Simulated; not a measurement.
# CaY3: a trial structure relaxed, part 2 of 2

Aim: relax CaY3 from this start, BiF3 (D0_3) type (Fm-3m, No. 225), and see where it ends.

DFT PBE, scalar-relativistic, plane waves, PAW. The steps go on from the part before.

### 6 Stability test: the unmoved cell on a coarse mesh

input.yaml reads:

```yaml
crystal:
  lattice:
    - [0.0, 4.0898360668, 4.0898360668]
    - [4.0898360668, 4.0898360668, 0.0]
    - [-4.0898360668, 8.1796721336, -4.0898360668]
  atoms:
    - { symbol: Ca, position: [0.0, 0.0, 0.0] }
    - { symbol: Ca, position: [0.5, 0.5, 0.5] }
    - { symbol: "Y", position: [0.75, 0.75, 0.75] }
    - { symbol: "Y", position: [0.25, 0.25, 0.25] }
    - { symbol: "Y", position: [0.375, 0.375, 0.875] }
    - { symbol: "Y", position: [0.875, 0.875, 0.375] }
    - { symbol: "Y", position: [0.125, 0.125, 0.625] }
    - { symbol: "Y", position: [0.625, 0.625, 0.125] }
basis:
  ecutwfc: 420
kpoints:
  mp_grid: { grid: [6, 6, 6] }
hamiltonian:
  xc: pbe
scf:
  occupations: { method: gaussian, width: 0.1 }
output:
  forces: true
  stress: true
  eigenvalues: true
```

Run with:

```console
> dft run input.yaml --threads 1 --pin off --max-ram 2560MiB --backend cpu --events-out ev --progress --plain --runs-dir out
```

Output (excerpt; [...] marks lines left out):

```text
[...]
SCF converged after 7 iterations
Free energy (F): -26724.479107 eV
[...]
E sigma→0 (E₀):  -26724.429834 eV
Entropy (-TS):   -0.098545 eV (-12.318 meV/atom)
Fermi energy:    8.414401 eV
[...]
--- Forces (eV/Å), atoms counted from 1 ---
  atom   1  Ca    -0.00000000     0.00000000     0.00000000
  atom   2  Ca    -0.00000000     0.00000000    -0.00000000
  atom   3  Y      0.00000000    -0.00000000     0.00000000
  atom   4  Y     -0.00000000     0.00000000     0.00000000
  atom   5  Y     -0.00319235     0.00319235    -0.00319235
  atom   6  Y     -0.00319235     0.00319235    -0.00319235
  atom   7  Y      0.00319235    -0.00319235     0.00319235
  atom   8  Y      0.00319235    -0.00319235     0.00319235
[...]
--- Stress (GPa, compression-positive) ---
       -0.014276       0.009037      -0.009037
        0.009037      -0.014276       0.009037
       -0.009037       0.009037      -0.014276
  P = ⅓ Tr σ = -0.0143 GPa (-0.143 kbar)
--- Band table (eV; the first three rows and the last of 32) ---
[...]
```

It took 25 s on 1 thread of Intel Xeon Platinum 8488C (Sapphire Rapids), shared host; peak memory 0.69 GiB.

The cell is 2 times the relaxed one, so that distortions of longer period can show.

### 7 Rattled and relaxed without symmetry

Atoms are moved at random (σ = 0.15 Å a coordinate) and the cell is strained at random by about 1.5 %.

input.yaml reads:

```yaml
crystal:
  lattice:
    - [-0.0615330471, 4.1444124807, 4.0814377804]
    - [4.058120644, 4.1125675611, -0.0296881275]
    - [-4.0638816713, 8.260584277, -3.9916640488]
  atoms:
    - { symbol: Ca, position: [-0.0268736002, 0.0046080747, 0.0035638033] }
    - { symbol: Ca, position: [0.5396275062, 0.4510627303, 0.5124941347] }
    - { symbol: "Y", position: [0.767833154, 0.76157678, 0.7538724638] }
    - { symbol: "Y", position: [0.2385115116, 0.2872663796, 0.2289736599] }
    - { symbol: "Y", position: [0.3933786394, 0.375711995, 0.8727187523] }
    - { symbol: "Y", position: [0.933012327, 0.8460521461, 0.3576461454] }
    - { symbol: "Y", position: [0.0910486428, 0.1391181032, 0.6386238881] }
    - { symbol: "Y", position: [0.5634618193, 0.634603791, 0.1321071523] }
basis:
  ecutwfc: 420
kpoints:
  mp_grid: { grid: [6, 6, 6] }
hamiltonian:
  xc: pbe
scf:
  occupations: { method: gaussian, width: 0.1 }
output:
  forces: true
  stress: true
  eigenvalues: true
relax:
  adjacent_minimum: "off"
  f_tol: 0.015
  max_steps: 120
  cell: { stress_tol: 0.15 }
```

Run with:

```console
> dft run input.yaml --threads 1 --pin off --max-ram 2560MiB --backend cpu --events-out ev --progress --plain --runs-dir out
```

Output:

```text
Warning: RAYON_NUM_THREADS=1 ignored (pool sized by the plan → 1); use --threads N
[... 9 set-up lines as earlier in the session ...]
Crystal: 8 atoms, lattice volume = 273.662 Å³
Basis set: ecut = 420 eV, 5361 PW (Γ), exchange–correlation on 80×80×144 points (8 copies of the dense FFT grid, shifted against one another)
Bands: 52, of which v1, the nominal top of the filled ones, is band 43 counted from 1 (42 counted from 0)
Symmetry: 1 space group operations
Space group: P1 (ITA 1), of the structure as read, at distance tolerance 6.5e-5 Å
k-points: 112 of 216 (time reversal used)
[... 8 set-up lines as earlier in the session ...]
SCF iter   1: F=—  HF=-26723.897217 eV  |F-HF|=—  |Δ(HF+E_count)|=         —  Δρ=2.88e-3  dr2=6.52e-2  ethr=1.77e-3  ⟨swp⟩=8.2  Hψ=24809  notcnv=0
preconditioner: auto → Kerker (q_TF=auto, 2.250 Å⁻¹)  [metal: Δε(μ)=0.003 eV  Ē_g=1.823 eV  σ=0.100 eV  W_gap=0.02  n_scr=50 (ndim 8)  ℏωp=10.5 eV  f_vac=0.000  D(μ)=18.35/eV (n_scr^D=206)]
SCF iter   2: F=—  HF=-26723.908399 eV  |F-HF|=—  |Δ(HF+E_count)|=   1.12e-2  Δρ=1.76e-3  dr2=1.72e-2  ethr=7.58e-5  ⟨swp⟩=1.8  Hψ=7103  notcnv=0
SCF iter   3: F=—  HF=-26723.908644 eV  |F-HF|=—  |Δ(HF+E_count)|=   2.45e-4  Δρ=5.57e-4  dr2=4.53e-3  ethr=2.00e-5  ⟨swp⟩=2.0  Hψ=6813  notcnv=0
SCF iter   4: F=—  HF=-26723.908486 eV  |F-HF|=—  |Δ(HF+E_count)|=   1.59e-4  Δρ=1.94e-4  dr2=2.34e-4  ethr=5.26e-6  ⟨swp⟩=1.4  Hψ=5860  notcnv=0
SCF iter   5: F=—  HF=-26723.908481 eV  |F-HF|=—  |Δ(HF+E_count)|=   4.95e-6  Δρ=7.49e-5  dr2=3.13e-5  ethr=2.73e-7  ⟨swp⟩=2.0  Hψ=6784  notcnv=0
SCF iter   6: F=—  HF=-26723.908793 eV  |F-HF|=—  |Δ(HF+E_count)|=   3.13e-4  Δρ=2.19e-5  dr2=2.99e-6  ethr=3.64e-8  ⟨swp⟩=2.1  Hψ=6406  notcnv=0
SCF iter   7: F=—  HF=-26723.908793 eV  |F-HF|=—  |Δ(HF+E_count)|=   5.42e-8  Δρ=5.84e-6  dr2=2.30e-7  ethr=3.48e-9  ⟨swp⟩=2.0  Hψ=7101  notcnv=0
SCF iter   8: F=-26723.908793 eV  HF=-26723.908793 eV  |F-HF|=2.18e-8  |Δ(HF+E_count)|=   4.14e-9  Δρ=1.94e-6  dr2=3.21e-8  ethr=1.16e-10  ⟨swp⟩=6.3  Hψ=20080  notcnv=0
SCF 1 converged in 8 iterations: F = -26723.908793 eV  dr2 = 3.21e-8
relax step   1: F+E_penalty+E_count = -26723.90879336 eV  Δ(F+E_penalty+E_count) = +0.000e0 eV  max|allowed force component| = 9.025e-1 eV/Å  Δτ_max = 0.0000 Å  P = +0.603 GPa  Ω = 273.662 Å³  (8 SCF iters, dr2 threshold 1.00e-7 eV, accepted)
Crystal: 8 atoms, lattice volume = 272.381 Å³
Basis set: ecut = 420 eV, 5345 PW (Γ), exchange–correlation on 80×80×144 points (8 copies of the dense FFT grid, shifted against one another)
[... 2 set-up lines as earlier in the session ...]
iter 1 solved again at ethr=2.55e-3 eV; its pass at ethr=3.10e-3 eV (dr2=2.20e0 eV) is discarded
SCF iter   1: F=—  HF=-26724.638105 eV  |F-HF|=—  |Δ(HF+E_count)|=         —  Δρ=1.09e-2  dr2=2.28e0  ethr=2.55e-3  ⟨swp⟩=1.0  Hψ=28893  notcnv=0
preconditioner: auto → Kerker (q_TF=auto, 2.251 Å⁻¹)  [metal: Δε(μ)=0.004 eV  Ē_g=1.842 eV  σ=0.100 eV  W_gap=0.02  n_scr=50 (ndim 8)  ℏωp=10.6 eV  f_vac=0.000  D(μ)=17.82/eV (n_scr^D=188)]
SCF iter   2: F=—  HF=-26724.464401 eV  |F-HF|=—  |Δ(HF+E_count)|=   1.74e-1  Δρ=5.29e-3  dr2=3.15e-1  ethr=2.55e-3  ⟨swp⟩=1.0  Hψ=5828  notcnv=0
SCF iter   3: F=—  HF=-26724.417666 eV  |F-HF|=—  |Δ(HF+E_count)|=   4.67e-2  Δρ=1.43e-3  dr2=2.45e-2  ethr=3.66e-4  ⟨swp⟩=2.0  Hψ=6400  notcnv=0
SCF iter   4: F=—  HF=-26724.414886 eV  |F-HF|=—  |Δ(HF+E_count)|=   2.78e-3  Δρ=3.29e-4  dr2=5.56e-4  ethr=2.84e-5  ⟨swp⟩=2.0  Hψ=6881  notcnv=0
SCF iter   5: F=—  HF=-26724.415173 eV  |F-HF|=—  |Δ(HF+E_count)|=   2.87e-4  Δρ=8.91e-5  dr2=1.01e-4  ethr=6.47e-7  ⟨swp⟩=2.0  Hψ=7326  notcnv=0
SCF iter   6: F=—  HF=-26724.415169 eV  |F-HF|=—  |Δ(HF+E_count)|=   4.28e-6  Δρ=3.55e-5  dr2=2.95e-5  ethr=1.17e-7  ⟨swp⟩=2.0  Hψ=6450  notcnv=0
SCF iter   7: F=—  HF=-26724.415167 eV  |F-HF|=—  |Δ(HF+E_count)|=   1.39e-6  Δρ=1.06e-5  dr2=1.12e-6  ethr=3.43e-8  ⟨swp⟩=1.6  Hψ=6004  notcnv=0
SCF iter   8: F=-26724.415167 eV  HF=-26724.415167 eV  |F-HF|=2.91e-8  |Δ(HF+E_count)|=   6.10e-8  Δρ=2.96e-6  dr2=5.24e-8  ethr=9.30e-10  ⟨swp⟩=7.6  Hψ=20961  notcnv=0
SCF 2 converged in 8 iterations: F = -26724.415167 eV  dr2 = 5.24e-8
relax step   2: F+E_penalty+E_count = -26724.41516728 eV  Δ(F+E_penalty+E_count) = -5.064e-1 eV  max|allowed force component| = 2.823e-1 eV/Å  Δτ_max = 0.1965 Å  P = +0.213 GPa  Ω = 272.381 Å³  energy of the carried Pulay correction = +3.205e-5 eV  (8 SCF iters, dr2 threshold 8.00e-7 eV, accepted)
Crystal: 8 atoms, lattice volume = 273.458 Å³
Basis set: ecut = 420 eV, 5375 PW (Γ), exchange–correlation on 80×80×144 points (8 copies of the dense FFT grid, shifted against one another)
iter 1 solved again at ethr=3.11e-4 eV; its pass at ethr=3.10e-3 eV (dr2=2.68e-1 eV) is discarded
SCF iter   1: F=—  HF=-26724.514006 eV  |F-HF|=—  |Δ(HF+E_count)|=         —  Δρ=6.37e-3  dr2=2.70e-1  ethr=3.11e-4  ⟨swp⟩=1.1  Hψ=32183  notcnv=0
preconditioner: auto → Kerker (q_TF=auto, 2.250 Å⁻¹)  [metal: Δε(μ)=0.001 eV  Ē_g=1.840 eV  σ=0.100 eV  W_gap=0.01  n_scr=48 (ndim 8)  ℏωp=10.5 eV  f_vac=0.000  D(μ)=17.78/eV (n_scr^D=190)]
SCF iter   2: F=—  HF=-26724.484903 eV  |F-HF|=—  |Δ(HF+E_count)|=   2.91e-2  Δρ=3.73e-3  dr2=8.72e-2  ethr=3.11e-4  ⟨swp⟩=1.0  Hψ=5824  notcnv=0
SCF iter   3: F=—  HF=-26724.471853 eV  |F-HF|=—  |Δ(HF+E_count)|=   1.31e-2  Δρ=8.20e-4  dr2=7.91e-3  ethr=1.01e-4  ⟨swp⟩=2.0  Hψ=6879  notcnv=0
SCF iter   4: F=—  HF=-26724.471455 eV  |F-HF|=—  |Δ(HF+E_count)|=   3.98e-4  Δρ=3.34e-4  dr2=6.85e-4  ethr=9.20e-6  ⟨swp⟩=1.5  Hψ=5911  notcnv=0
SCF iter   5: F=—  HF=-26724.471720 eV  |F-HF|=—  |Δ(HF+E_count)|=   2.65e-4  Δρ=9.81e-5  dr2=9.62e-5  ethr=7.96e-7  ⟨swp⟩=2.4  Hψ=8083  notcnv=0
SCF iter   6: F=—  HF=-26724.471713 eV  |F-HF|=—  |Δ(HF+E_count)|=   7.15e-6  Δρ=2.34e-5  dr2=6.50e-6  ethr=1.12e-7  ⟨swp⟩=2.0  Hψ=6561  notcnv=0
SCF iter   7: F=-26724.471712 eV  HF=-26724.471712 eV  |F-HF|=6.07e-8  |Δ(HF+E_count)|=   2.77e-7  Δρ=6.94e-6  dr2=1.89e-7  ethr=9.30e-10  ⟨swp⟩=7.2  Hψ=21793  notcnv=0
SCF 3 converged in 7 iterations: F = -26724.471712 eV  dr2 = 1.89e-7
relax step   3: F+E_penalty+E_count = -26724.47171219 eV  Δ(F+E_penalty+E_count) = -5.654e-2 eV  max|allowed force component| = 7.085e-2 eV/Å  Δτ_max = 0.2000 Å  P = -0.058 GPa  Ω = 273.458 Å³  energy of the carried Pulay correction = +5.085e-6 eV  (7 SCF iters, dr2 threshold 8.00e-7 eV, accepted)
[... 12 lines left out ...]
relax step   4: F+E_penalty+E_count = -26724.47960984 eV  Δ(F+E_penalty+E_count) = -7.898e-3 eV  max|allowed force component| = 1.523e-2 eV/Å  Δτ_max = 0.1332 Å  P = -0.021 GPa  Ω = 273.647 Å³  energy of the carried Pulay correction = +3.596e-7 eV  (7 SCF iters, dr2 threshold 3.14e-7 eV, accepted)
[... 13 lines left out ...]
relax step   5: F+E_penalty+E_count = -26724.48146780 eV  Δ(F+E_penalty+E_count) = -1.858e-3 eV  max|allowed force component| = 4.767e-3 eV/Å  Δτ_max = 0.0527 Å  P = +0.076 GPa  Ω = 272.651 Å³  energy of the carried Pulay correction = +2.529e-5 eV  (8 SCF iters, dr2 threshold 1.45e-8 eV, accepted)
[... 14 lines left out ...]
relax step   6: F+E_penalty+E_count = -26724.47862298 eV  Δ(F+E_penalty+E_count) = +2.845e-3 eV  max|allowed force component| = 2.720e-2 eV/Å  Δτ_max = 0.0582 Å  P = +0.012 GPa  Ω = 272.891 Å³  energy of the carried Pulay correction = +1.928e-5 eV  (9 SCF iters, rejected (line search))
Crystal: 8 atoms, lattice volume = 273.432 Å³
Basis set: ecut = 420 eV, 5353 PW (Γ), exchange–correlation on 80×80×144 points (8 copies of the dense FFT grid, shifted against one another)
iter 1 solved again at ethr=1.32e-5 eV; its pass at ethr=3.10e-3 eV (dr2=1.13e-2 eV) is discarded
SCF iter   1: F=—  HF=-26724.482984 eV  |F-HF|=—  |Δ(HF+E_count)|=         —  Δρ=1.62e-3  dr2=1.21e-2  ethr=1.32e-5  ⟨swp⟩=2.4  Hψ=30361  notcnv=0
preconditioner: auto → Kerker (q_TF=auto, 2.250 Å⁻¹)  [metal: Δε(μ)=0.002 eV  Ē_g=1.832 eV  σ=0.100 eV  W_gap=0.01  n_scr=48 (ndim 8)  ℏωp=10.5 eV  f_vac=0.000  D(μ)=18.83/eV (n_scr^D=220)]
SCF iter   2: F=—  HF=-26724.481871 eV  |F-HF|=—  |Δ(HF+E_count)|=   1.11e-3  Δρ=9.69e-4  dr2=4.64e-3  ethr=1.32e-5  ⟨swp⟩=1.0  Hψ=5825  notcnv=0
SCF iter   3: F=—  HF=-26724.481399 eV  |F-HF|=—  |Δ(HF+E_count)|=   4.72e-4  Δρ=1.71e-4  dr2=1.76e-4  ethr=5.39e-6  ⟨swp⟩=2.0  Hψ=6841  notcnv=0
SCF iter   4: F=—  HF=-26724.481391 eV  |F-HF|=—  |Δ(HF+E_count)|=   8.11e-6  Δρ=7.94e-5  dr2=3.68e-5  ethr=2.05e-7  ⟨swp⟩=1.6  Hψ=6191  notcnv=0
SCF iter   5: F=—  HF=-26724.481380 eV  |F-HF|=—  |Δ(HF+E_count)|=   1.15e-5  Δρ=1.73e-5  dr2=6.47e-6  ethr=4.28e-8  ⟨swp⟩=2.7  Hψ=10313  notcnv=0
SCF iter   6: F=—  HF=-26724.481687 eV  |F-HF|=—  |Δ(HF+E_count)|=   3.08e-4  Δρ=4.85e-6  dr2=4.06e-7  ethr=7.53e-9  ⟨swp⟩=1.6  Hψ=5906  notcnv=0
SCF iter   7: F=—  HF=-26724.481687 eV  |F-HF|=—  |Δ(HF+E_count)|=   7.06e-9  Δρ=1.60e-6  dr2=1.39e-8  ethr=4.72e-10  ⟨swp⟩=1.8  Hψ=5985  notcnv=0
SCF iter   8: F=—  HF=-26724.481687 eV  |F-HF|=—  |Δ(HF+E_count)|=   1.50e-9  Δρ=4.52e-7  dr2=8.84e-10  ethr=1.61e-11  ⟨swp⟩=2.0  Hψ=6954  notcnv=0
SCF iter   9: F=-26724.481687 eV  HF=-26724.481687 eV  |F-HF|=4.00e-11  |Δ(HF+E_count)|=  8.37e-11  Δρ=1.31e-7  dr2=9.27e-11  ethr=1.00e-12  ⟨swp⟩=4.4  Hψ=17969  notcnv=0
SCF 7 converged in 9 iterations: F = -26724.481687 eV  dr2 = 9.27e-11
relax step   7: F+E_penalty+E_count = -26724.48168744 eV  Δ(F+E_penalty+E_count) = -2.196e-4 eV  max|allowed force component| = 8.208e-3 eV/Å  Δτ_max = 0.0080 Å  P = -0.023 GPa  Ω = 273.432 Å³  energy of the carried Pulay correction = +5.748e-6 eV  (9 SCF iters, accepted)
[... 1 set-up line as earlier in the session ...]
iter 1 solved again at ethr=2.14e-6 eV; its pass at ethr=3.10e-3 eV (dr2=1.84e-3 eV) is discarded
SCF iter   1: F=—  HF=-26724.481428 eV  |F-HF|=—  |Δ(HF+E_count)|=         —  Δρ=1.04e-5  dr2=2.65e-8  ethr=2.14e-6  ⟨swp⟩=3.0  Hψ=37973  notcnv=0
eigensolver tolerance schedule: the retry pair's looser diagonalisation over-reported the residual by 69435.54 of it (diagonalisation noise at an unbounded share of the residual, at the tolerance the schedule requests for it); recorded, not acted on — ethr = c·dr2/N_el stays at c = 1.0e-1
preconditioner: auto → Kerker (q_TF=auto, 2.250 Å⁻¹)  [metal: Δε(μ)=0.004 eV  Ē_g=1.832 eV  σ=0.100 eV  W_gap=0.02  n_scr=48 (ndim 8)  ℏωp=10.5 eV  f_vac=0.000  D(μ)=18.82/eV (n_scr^D=220)]
SCF iter   2: F=—  HF=-26724.481676 eV  |F-HF|=—  |Δ(HF+E_count)|=   2.48e-4  Δρ=5.35e-6  dr2=7.16e-9  ethr=3.08e-11  ⟨swp⟩=3.7  Hψ=13797  notcnv=0
```

Wall time 15 min (1 thread of Intel Xeon Platinum 8488C (Sapphire Rapids), shared host).

Time ran out before the run ended; nothing from it is used below.

### 8 Results

What follows sums up all 2 parts. Changes of volume or cell count from the first structure of part 1.

Formation energies count from the elements, computed with the same settings in runs not shown here.

| quantity | value |
| --- | --- |
| cell (conventional) | a = 8.180 Å, b = 8.180 Å, c = 8.180 Å, α = 90.00°, β = 90.00°, γ = 90.00° |
| space group | Fm-3m (No. 225) |
| volume | 34.20 Å³/atom |
| gap on the mesh | none (metal) |
| formation energy from the elements | +0.163 eV/atom |

The space group stayed Fm-3m, and from the first guess the volume went from 30.95 to 34.20 Å³/atom. The formation energy of +0.16 eV/atom is positive, so the elements lie lower than this structure; another structure of the compound can lie lower.
